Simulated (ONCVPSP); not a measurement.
# An ONCV potential for chlorine, from input to tests

Do these settings give a usable potential? It is generated, then checked for transferability, scattering, ghosts and hardness.

Program: ONCVPSP 4.0.1.1 (patched build). Reference atom: PBE, scalar-relativistic, spherical and spin-unpolarised. All values are calculated.

## 1. The atom and the settings

The settings as typed:

* element: chlorine (Cl, Z = 17)
* type: optimised norm-conserving Vanderbilt (ONCV)
* frozen core: [Ne]
* valence charge: 7
* reference configuration: 3s1.75 3p5.25
* partial waves: 3s: rc 1.25 bohr, ncon 5, nbas 8, qcut 5.7 1/bohr, 3 projectors, debl 2.9 Ha; 3p: rc 1.00 bohr, ncon 4, nbas 7, qcut 9.2 1/bohr, 2 projectors, debl 3.2 Ha
* local potential: polynomial inside 0.80 bohr (lpopt 5, dvloc0 3 Ha)
* core correction: Teter function, fcfact 4.25, rcfact 1.75

The nodes and maxima of the atom's own shells, from an earlier all-electron run, set the scale for the radii.

All-electron outer shells of the reference configuration (PBE, scalar-relativistic, ld1.x):

```tsv
shell	level (eV)	outermost node (bohr)	outermost maximum (bohr)
2s	-253.05	0.12	0.36
2p	-191.97	–	0.30
3s	-20.86	0.55	1.27
3p	-8.73	0.53	1.43
```

## 2. Generating the potential

The input, Cl.dat:

```
# ATOM AND REFERENCE CONFIGURATION
# atsym  z   nc   nv     iexc    psfile
  Cl 17.00    3    2        4      upf
#
#   n    l    f
    1    0    2.00
    2    0    2.00
    2    1    6.00
    3    0    1.75
    3    1    5.25
#
# PSEUDOPOTENTIAL AND OPTIMIZATION
# lmax
    1
#
#   l,   rc,      ep,       ncon, nbas, qcut
    0    1.25    0.00    5    8    5.70
    1    1.00    0.00    4    7    9.20
#
# LOCAL POTENTIAL
# lloc, lpopt,  rc(5),   dvloc0
    4    5    0.80    3.00
#
# VANDERBILT-KLEINMAN-BYLANDER PROJECTORs
# l, nproj, debl
    0    3    2.90
    1    2    3.20
#
# MODEL CORE CHARGE
# icmod, fcfact, rcfact
    3    4.25    1.75
#
# LOG DERIVATIVE ANALYSIS
# epsh1, epsh2, depsh
   -2.00    5.00    0.02
#
# OUTPUT GRID
# rlmax, drl
    6.00    0.01
#
# TEST CONFIGURATIONS
# ncnf
    4
# nvcnf
#   n    l    f
    2
    3    0    2.00
    3    1    5.00
#
    2
    3    0    2.00
    3    1    4.00
#
    2
    3    0    2.00
    3    1    3.00
#
    2
    3    0    2.00
    3    1    1.00
#
```

Started as:

```bash
$ oncvpsp.x < Cl.dat > Cl.out
```

The output, Cl.out (without the consistency checks and plot data):

```text
ONCVPSP  (Optimized Norm-Conservinng Vanderbilt PSeudopotential)
scalar-relativistic version 4.0.1.1, modified

#   n    l    f        energy (Ha)
    1    0    2.00    -1.0112163E+02
    2    0    2.00    -9.2992179E+00
    2    1    6.00    -7.0548726E+00
    3    0    1.75    -7.6659148E-01
    3    1    5.25    -3.2097863E-01

Reference configufation results
  iterations    23
  all-electron total energy (Ha)   -4.61322034D+02

Begin loop to  construct optimized pseudo wave functions
and semi-local pseudopoentials for all angular momenta

   Wellstate for l =  0  n =  5
     eigenvalue =   2.1334
     asymptotic potential =   2.6334
     half-point radius =  3.4226

   Wellstate for l =  0  n =  6
     eigenvalue =   5.0334
     asymptotic potential =   5.5334
     half-point radius =  3.0773

Calculating optimized projector #   1

 for l=   0

    Fraction of norm inside rc  0.344170
    Optimizing pswf for qcut=   5.71 a_B^-1,  ecut=  16.33 Ha
    Residual kinetic energy error=  8.63D-04 Ha

    Energy error per electron        Cutoff
         Ha          eV             Ha
         0.01000     0.27211       11.15
         0.00100     0.02721       16.27
         0.00010     0.00272       88.22
         0.00001     0.00027      108.68

Calculating optimized projector #   2

 for l=   0

    Fraction of norm inside rc  0.075940
    Optimizing pswf for qcut=   5.71 a_B^-1,  ecut=  16.33 Ha
    Residual kinetic energy error=  6.69D-03 Ha

    Energy error per electron        Cutoff
         Ha          eV             Ha
         0.01000     0.27211       12.56
         0.00100     0.02721      105.10
         0.00010     0.00272      137.08
         0.00001     0.00027      154.05

Calculating optimized projector #   3

 for l=   0

    Fraction of norm inside rc  0.053152
    Optimizing pswf for qcut=   5.71 a_B^-1,  ecut=  16.33 Ha
    Residual kinetic energy error=  8.50D-03 Ha

    Energy error per electron        Cutoff
         Ha          eV             Ha
         0.01000     0.27211       15.75
         0.00100     0.02721       71.36
         0.00010     0.00272      172.32
         0.00001     0.00027      197.77

   Wellstate for l =  1  n =  5
     eigenvalue =   2.8790
     asymptotic potential =   3.3790
     half-point radius =  3.0992

Calculating optimized projector #   1

 for l=   1

    Fraction of norm inside rc  0.111530
    Optimizing pswf for qcut=   9.21 a_B^-1,  ecut=  42.46 Ha
    Residual kinetic energy error=  2.65D-03 Ha

    Energy error per electron        Cutoff
         Ha          eV             Ha
         0.01000     0.27211       30.88
         0.00100     0.02721       82.19
         0.00010     0.00272      145.88
         0.00001     0.00027      207.43

Calculating optimized projector #   2

 for l=   1

    Fraction of norm inside rc  0.063168
    Optimizing pswf for qcut=   9.21 a_B^-1,  ecut=  42.46 Ha
    Residual kinetic energy error=  1.15D-02 Ha

    Energy error per electron        Cutoff
         Ha          eV             Ha
         0.01000     0.27211       44.78
         0.00100     0.02721      171.92
         0.00010     0.00272      207.38
         0.00001     0.00027      279.23

Construct Vanderbilt / Kleinmman-Bylander projectors

B matrix Hermiticity error, ll=   0
   1   2   -1.8530E-04
   1   3    3.7598E-04
   2   3    1.2112E-04

  Orthonormal projector coefficients -7.2550E+01  1.3594E+01  2.2257E+00

B matrix Hermiticity error, ll=   1
   1   2   -1.5031E-04

  Orthonormal projector coefficients -3.0750E+01  4.0938E+00

Model core correction analysis
  based on d2Exc/dn_idn_j

d2excae - all-electron derivatives

   -3.557864D-02   -2.937796D-02
   -2.937870D-02   -2.705623D-02

d2excps - pseudofunction derivatives with no core correction

   -3.767043D-02   -3.068841D-02
   -3.068969D-02   -2.801126D-02

rms 2nd derivative error    1.476791E-03

rmatch, rhocmatch    0.8346    2.8329

Teter function model core charge with specified parameters

d2excps - pseudofunction derivatives with core correction

   -3.061446D-02   -2.609406D-02
   -2.609435D-02   -2.484935D-02

rms 2nd derivative error    3.573663E-03

Pseudoatom total energy  -14.991140

Diagnostic tests using Vanderbilt-Kleinman-Bylander pseudopotentials
  1 or more projectors used as specified by nproj input data

   l    rcore       rmatch      e in        delta e   norm test  slope test

   0   1.2534953   1.2915542  -0.7665915  -0.0000078   1.0000527   1.0004374
   0   1.2534953   1.2915542   2.1334085   0.0000084   1.0002643   1.0002643
   0   1.2534953   1.2915542   5.0334085   0.0000228   1.0003898   1.0003898

   1   1.0046099   1.0351120  -0.3209786   0.0000201   1.0000780   1.0000635
run_diag: lschvkbbe ERROR   2   2   1  60  2.87902137E+00  2.54111924E+00
   1   1.0046099   1.0351120   2.8790214  -0.3379021   0.1383035   0.1833289

 Testing for bound ghosts
   n   l    E NL Schr. Eq   E Basis Diag.   E Cutoff

       0                       -8.269961    220.76  WARNING - GHOST(-)
   1   0       -0.766599       -0.755226    220.76

       1                       -4.907022    217.30  WARNING - GHOST(-)
   2   1       -0.320959       -0.192921    217.30

 Testing for highly-localized positive-energy ghosts
       l    <radius>/rc     E Basis Diag.   E Cutoff

       0        0.503992       30.357256    220.76  WARNING - GHOST(+)

       0        0.805646       76.170395    220.76  WARNING - GHOST(+)

Test configuration 0

   n   l     f        eae           eps        diff
   1   0  2.0000 -101.12163234
   2   0  2.0000   -9.29921786
   2   1  6.0000   -7.05487259
   3   0  1.7500   -0.76659148   -0.76659923   -7.75D-06
   3   1  5.2500   -0.32097863   -0.32095854    2.01D-05

    Total energies and differences
      AE_ref= -4.61322034D+02  AE_tst= -4.61322034D+02  dif=  0.00D+00
      PS_ref= -1.49911397D+01  PS_tst= -1.49911397D+01  dif= -3.20D-14
      PSP excitation error=  3.20D-14

Test configuration 1

   n   l     f        eae           eps        diff
   1   0  2.0000 -101.10868280
   2   0  2.0000   -9.28644538
   2   1  6.0000   -7.04225176
   3   0  2.0000   -0.76041725   -0.76038712    3.01D-05
   3   1  5.0000   -0.31586689   -0.31582521    4.17D-05

    Total energies and differences
      AE_ref= -4.61322034D+02  AE_tst= -4.61433302D+02  dif= -1.11D-01
      PS_ref= -1.49911397D+01  PS_tst= -1.51024156D+01  dif= -1.11D-01
      PSP excitation error=  7.76D-06

Test configuration 2

   n   l     f        eae           eps        diff
   1   0  2.0000 -101.58997250
   2   0  2.0000   -9.75782389
   2   1  6.0000   -7.51474620
   3   0  2.0000   -1.17943899   -1.17956426   -1.25D-04
   3   1  4.0000   -0.71388463   -0.71386300    2.16D-05

    Total energies and differences
      AE_ref= -4.61322034D+02  AE_tst= -4.60923400D+02  dif=  3.99D-01
      PS_ref= -1.49911397D+01  PS_tst= -1.45925158D+01  dif=  3.99D-01
      PSP excitation error=  1.09D-05

Test configuration 3

   n   l     f        eae           eps        diff
   1   0  2.0000 -102.16287788
   2   0  2.0000  -10.31132582
   2   1  6.0000   -8.07035097
   3   0  2.0000   -1.65066312   -1.65144220   -7.79D-04
   3   1  3.0000   -1.16439521   -1.16478038   -3.85D-04

    Total energies and differences
      AE_ref= -4.61322034D+02  AE_tst= -4.59988241D+02  dif=  1.33D+00
      PS_ref= -1.49911397D+01  PS_tst= -1.36571559D+01  dif=  1.33D+00
      PSP excitation error= -1.90D-04

Test configuration 4

   n   l     f        eae           eps        diff
   1   0  2.0000 -103.55345251
   2   0  2.0000  -11.62888412
   2   1  6.0000   -9.39564964
   3   0  2.0000   -2.71129017   -2.71788107   -6.59D-03
   3   1  1.0000   -2.18760453   -2.19293127   -5.33D-03

    Total energies and differences
      AE_ref= -4.61322034D+02  AE_tst= -4.56660580D+02  dif=  4.66D+00
      PS_ref= -1.49911397D+01  PS_tst= -1.03249887D+01  dif=  4.67D+00
      PSP excitation error= -4.70D-03
```

It took 2.8 s on 1 thread of Neoverse-V2, shared host.

All-electron and pseudo partial waves u(r) = r·R(r), from the program's wave files:

```csv
r (bohr),3s AE,3s PS,3p AE,3p PS
0.062,0.2175,0.0158,-0.1019,0.0079
0.125,-0.0191,0.0333,-0.2479,0.0303
0.188,-0.2656,0.0540,-0.3386,0.0629
0.250,-0.4047,0.0797,-0.3609,0.1007
0.312,-0.4352,0.1128,-0.3280,0.1417
0.375,-0.3811,0.1554,-0.2555,0.1852
0.438,-0.2707,0.2068,-0.1588,0.2295
0.500,-0.1320,0.2647,-0.0519,0.2714
0.562,0.0184,0.3277,0.0582,0.3095
0.625,0.1703,0.3950,0.1674,0.3444
0.688,0.3128,0.4641,0.2701,0.3791
0.750,0.4389,0.5329,0.3623,0.4185
0.812,0.5489,0.6013,0.4449,0.4667
0.875,0.6434,0.6686,0.5185,0.5236
0.938,0.7207,0.7308,0.5819,0.5822
1.000,0.7809,0.7839,0.6344,0.6343
1.062,0.8261,0.8267,0.6775,0.6774
1.125,0.8582,0.8582,0.7123,0.7123
1.188,0.8779,0.8779,0.7388,0.7388
1.250,0.8869,0.8869,0.7576,0.7576
1.312,0.8870,0.8869,0.7699,0.7699
1.375,0.8794,0.8793,0.7766,0.7766
1.438,0.8654,0.8653,0.7782,0.7781
1.500,0.8466,0.8465,0.7754,0.7754
1.562,0.8237,0.8237,0.7690,0.7689
1.625,0.7974,0.7974,0.7593,0.7593
```

Densities times 4π (e/bohr³); a dash where the program caps the true core:

```csv
r (bohr),pseudo valence,true core,model core
0.062,0.1996,–,11.97
0.188,0.7326,–,11.42
0.312,1.311,–,10.42
0.438,1.831,–,9.038
0.562,2.188,–,7.487
0.688,2.39,10.09,5.875
0.812,2.694,3.452,4.388
0.938,3.085,1.152,3.081
1.062,3.197,0.3913,2.046
1.188,2.986,0.131,1.262
1.312,2.608,0.04471,0.7268
1.438,2.171,0.01508,0.3799
1.562,1.759,0.005193,0.1806
```

## 3. Transferability, from the output's test configurations

Energies count from the reference configuration 3s1.75 3p5.25; the error is all-electron less pseudo.

| valence configuration | charge | ΔE all-electron (eV) | error AE − PS (meV) |
| --- | --- | --- | --- |
| 3s2 3p5 | 0 | -3.028 | +0.2 |
| 3s2 3p4 | +1 | 10.847 | +0.3 |
| 3s2 3p3 | +2 | 36.294 | -5.2 |
| 3s2 3p1 | +4 | 126.845 | -128 |

## 4. Does it scatter like the atom?

Taken from the files of the generation run. The phase is arctan(r·R′/R) of the radial function R, unwrapped, with energies in Ha. A pole is an energy at which the radial function vanishes at the test radius. The pseudo phase is shifted by a multiple of π to meet the all-electron one at the reference energy. Levels narrower than the energy grid can be missing from the poles. The last column is the largest difference on the grid between −0.5 and +0.5 Ha.

| channel | radius (bohr) | reference (Ha) | poles AE | poles PS | window around the reference with phases within 0.05 rad (Ha) | largest difference near zero (rad) |
| --- | --- | --- | --- | --- | --- | --- |
| s | 1.27 | -0.77 | 3.88 | 3.88 | the whole range | 0.000 |
| p | 1.02 | -0.32 | none | none | the whole range | 0.000 |

Phases (rad) along the scan:

```csv
E (Ha),p AE,p PS,s AE,s PS
-1.98,0.795,0.801,0.211,0.211
-1.62,0.698,0.702,-0.096,-0.096
-1.26,0.579,0.581,-0.411,-0.411
-0.90,0.435,0.435,-0.682,-0.682
-0.54,0.263,0.263,-0.889,-0.889
-0.18,0.066,0.066,-1.041,-1.041
0.18,-0.145,-0.145,-1.153,-1.153
0.54,-0.353,-0.352,-1.238,-1.238
0.90,-0.541,-0.541,-1.304,-1.304
1.26,-0.704,-0.703,-1.357,-1.357
1.62,-0.838,-0.838,-1.400,-1.400
1.98,-0.948,-0.947,-1.437,-1.437
2.34,-1.037,-1.037,-1.468,-1.468
2.70,-1.111,-1.111,-1.496,-1.496
3.06,-1.172,-1.172,-1.521,-1.521
3.42,-1.224,-1.224,-1.544,-1.544
3.78,-1.268,-1.267,-1.565,-1.565
4.14,-1.305,-1.305,-1.585,-1.585
4.50,-1.338,-1.337,-1.605,-1.605
4.86,-1.367,-1.366,-1.624,-1.624
```

## 5. Convergence and ghost test

From the same output: the cutoffs (Ha) at which the residual kinetic energy of the hardest occupied pseudo-wave falls to 1 and 0.1 mHa per electron are 82 Ha and 146 Ha.

The program's own ghost test: GHOST(-) flagged for s at -225.0 eV, p at -133.5 eV; GHOST(+) flagged for s at 826.1 eV, s at 2072.7 eV.

Cutoff (Ha) at which the first wave of each channel reaches a given error (Ha per electron):

```csv
error,s,p
1.0e-02,11.1,30.9
3.2e-03,13.4,40.8
1.0e-03,16.3,82.2
3.2e-04,45.9,131.5
1.0e-04,88.2,145.9
3.2e-05,100.4,160.1
1.0e-05,108.7,207.4
```

## 6. Outcome

| quantity | value |
| --- | --- |
| cutoffs for 1 and 0.1 mHa per electron, occupied waves | 82 Ha and 146 Ha |
| bound ghosts | s at -225.04 eV, p at -133.53 eV |
| GHOST(+) flags | s at 826 eV, s at 2073 eV |
| largest test error (AE − PS) | -128 meV, for 3s2 3p1 |
| largest phase difference near zero energy, channels read | 0.000 rad |
| rms error of d²Exc/dn², without and with the model core | 1.48 and 3.57 mHa |

**Reading.** A bound ghost (s, p) makes it unfit for use: electrons can fall into a state that the atom doesn't have. By total energies transferability is fair for so large an energy: the largest error is 128 meV on 126.8 eV, for 3s2 3p1. That test lies far up in energy; among those under 40 eV, nearer to bonding, the largest error is 5.2 meV. By its cutoff, 82 Ha for the looser tolerance, it is very hard. At the looser tolerance the 3p wave is the slowest; 3s needs 16 Ha. Near zero energy the phases of the channels with partial waves agree within 0.001 rad. The program also flags highly localised states, GHOST(+) (s).
